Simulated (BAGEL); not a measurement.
**BHOF2 (SMILES OB(F)F) at HF/STO-3G (density fitting with cc-pvqz-jkfit)**

What is the vertical singlet–triplet gap of BHOF2 at HF/STO-3G (density fitting with cc-pvqz-jkfit)? 

The results are computed with BAGEL 1.2.2.

2 further runs of the same task are left out: 2 set aside as unsound or not needed.

### 1 The structure to begin with

The species is BHOF2 (5 atoms), meant as a singlet with charge 0. SMILES: `OB(F)F`. The shape is that of a PBE0-D4/def2-TZVP optimisation.

Bond lengths: O1–B2 1.345 Å, B2–F3 1.317 Å, B2–F4 1.327 Å, O1–H5 0.960 Å. Angles: O1–B2–F3 119.5°, O1–B2–F4 122.2°, F3–B2–F4 118.3°, B2–O1–H5 113.5°.

### 2 The energy at HF/STO-3G (density fitting with cc-pvqz-jkfit)

job.json reads:

```json
{ "bagel": [

{
  "title": "molecule",
  "basis": "sto-3g",
  "df_basis": "cc-pvqz-jkfit",
  "angstrom": true,
  "geometry": [
    { "atom": "O", "xyz": [    0.038630,    1.000750,    0.174310 ] },
    { "atom": "B", "xyz": [    0.105760,   -0.342460,    0.137210 ] },
    { "atom": "F", "xyz": [    0.731030,   -0.986880,    1.100700 ] },
    { "atom": "F", "xyz": [   -0.439530,   -1.051930,   -0.843330 ] },
    { "atom": "H", "xyz": [   -0.435890,    1.380520,   -0.568880 ] }
  ]
},
{
  "title": "hf"
},
{
  "title": "print",
  "file": "orbitals.molden",
  "orbitals": true
}

]}
```

Launch:

```bash
$ BAGEL_NUM_THREADS=1 BAGEL job.json > job.out
```

What it wrote:

```text
* using 1 threads per process

  ===============================================================
  ===============================================================

  *** Geometry ***

  { "atom" : "O", "xyz" : [      0.073000,      1.891143,      0.329398 ] },
  { "atom" : "B", "xyz" : [      0.199857,     -0.647156,      0.259289 ] },
  { "atom" : "F", "xyz" : [      1.381446,     -1.864933,      2.080022 ] },
  { "atom" : "F", "xyz" : [     -0.830591,     -1.987860,     -1.593663 ] },
  { "atom" : "H", "xyz" : [     -0.823713,      2.608805,     -1.075027 ] },

  Number of auxiliary basis functions:      475

  Since a DF basis is specified, we compute 2- and 3-index integrals:
    o Being stored without compression. Storage requirement is 0.002 GB

  Number of basis functions:       21
  Number of electrons      :       32

    * METHOD: MOLECULE                             0.13

  *** RHF ***

  === Nuclear Repulsion ===
   112.7255987173

      * DIIS with orbital gradients will be used.

  === RHF iteration (sto-3g) ===
      0       -294.93675051          0.02776023           0.01
      1       -295.03249884          0.00591209           0.01
      2       -295.03656652          0.00107130           0.01
      3       -295.03679315          0.00019596           0.01
      4       -295.03680011          0.00005507           0.01
      5       -295.03680096          0.00001198           0.01
      6       -295.03680100          0.00000323           0.01
      7       -295.03680100          0.00000055           0.01
      8       -295.03680100          0.00000012           0.01
      9       -295.03680100          0.00000004           0.01
     10       -295.03680100          0.00000001           0.01
    * SCF iteration converged.

    * Permanent dipole moment:
           (    0.293825,    -0.300138,     0.453002) a.u.

    * METHOD: HF                                   0.14

    * METHOD: PRINT                                0.00

  ===============================================================
```

Run time: 0.42 s. Hardware: 1 thread of Arm Neoverse V2, shared host.

### 3 The triplet at the same level

calc.json reads:

```json
{ "bagel" : [

{
  "title" : "molecule",
  "basis" : "sto-3g",
  "df_basis" : "cc-pvqz-jkfit",
  "angstrom" : true,
  "geometry" : [
    { "atom" : "O", "xyz" : [       0.038630,       1.000750,       0.174310 ] },
    { "atom" : "B", "xyz" : [       0.105760,      -0.342460,       0.137210 ] },
    { "atom" : "F", "xyz" : [       0.731030,      -0.986880,       1.100700 ] },
    { "atom" : "F", "xyz" : [      -0.439530,      -1.051930,      -0.843330 ] },
    { "atom" : "H", "xyz" : [      -0.435890,       1.380520,      -0.568880 ] }
  ]
},

{
  "title" : "uhf",
  "nopen" : 2
},

{
  "title" : "print",
  "file" : "orbitals.molden",
  "orbitals" : true
}

]}
```

Launch:

```bash
$ BAGEL_NUM_THREADS=1 BAGEL calc.json > calc.out
```

What it wrote:

```text
* using 1 threads per process

  ===============================================================
  ===============================================================

  *** Geometry ***

  { "atom" : "O", "xyz" : [      0.073000,      1.891143,      0.329398 ] },
  { "atom" : "B", "xyz" : [      0.199857,     -0.647156,      0.259289 ] },
  { "atom" : "F", "xyz" : [      1.381446,     -1.864933,      2.080022 ] },
  { "atom" : "F", "xyz" : [     -0.830591,     -1.987860,     -1.593663 ] },
  { "atom" : "H", "xyz" : [     -0.823713,      2.608805,     -1.075027 ] },

  Number of auxiliary basis functions:      475

  Since a DF basis is specified, we compute 2- and 3-index integrals:
    o Being stored without compression. Storage requirement is 0.002 GB

  Number of basis functions:       21
  Number of electrons      :       32

    * METHOD: MOLECULE                             0.13

  *** Open-shell HF ***

  === Nuclear Repulsion ===
   112.7255987173

      * DIIS with orbital gradients will be used.

  === UHF iteration (sto-3g) ===
      0       -294.62108450          0.04460052           0.02
      1       -294.70109709          0.00993583           0.02
      2       -294.70618564          0.00305492           0.02
      3       -294.70697618          0.00125404           0.02
      4       -294.70726009          0.00052130           0.02
      5       -294.70732938          0.00011650           0.02
      6       -294.70733245          0.00002206           0.02
      7       -294.70733255          0.00000960           0.02
      8       -294.70733257          0.00000469           0.02
      9       -294.70733258          0.00000116           0.02
     10       -294.70733258          0.00000021           0.02
     11       -294.70733258          0.00000008           0.02
     12       -294.70733258          0.00000003           0.02
     13       -294.70733258          0.00000002           0.02
     14       -294.70733258          0.00000001           0.02
     15       -294.70733258          0.00000001           0.02
     16       -294.70733258          0.00000001           0.02
    * SCF iteration converged.

    * S^2 (UHF) is 2.0092

    * Permanent dipole moment:
           (    0.465141,    -2.010948,     0.547751) a.u.

    * METHOD: UHF                                  0.34

    * METHOD: PRINT                                0.00

  ===============================================================
```

It took 0.62 s on 1 thread of Arm Neoverse V2, shared host.

### 4 Outcome

Level: HF/STO-3G (density fitting with cc-pvqz-jkfit).

```
                                        quantity          value
                           singlet: total energy  -295.03680 Eh
                          singlet: dipole moment         1.57 D
                            singlet: HOMO energy      -11.30 eV
                            singlet: LUMO energy        9.89 eV
                          singlet: HOMO–LUMO gap       21.19 eV
                           triplet: total energy  -294.70733 Eh
                          triplet: dipole moment         5.43 D
                                   triplet: ⟨S²⟩          2.009
vertical energy of the triplet above the singlet       8.965 eV
```

At this shape the triplet lies 8.97 eV (207 kcal/mol) above the singlet. In a minimal basis such a difference can be off by several eV, whatever the method.
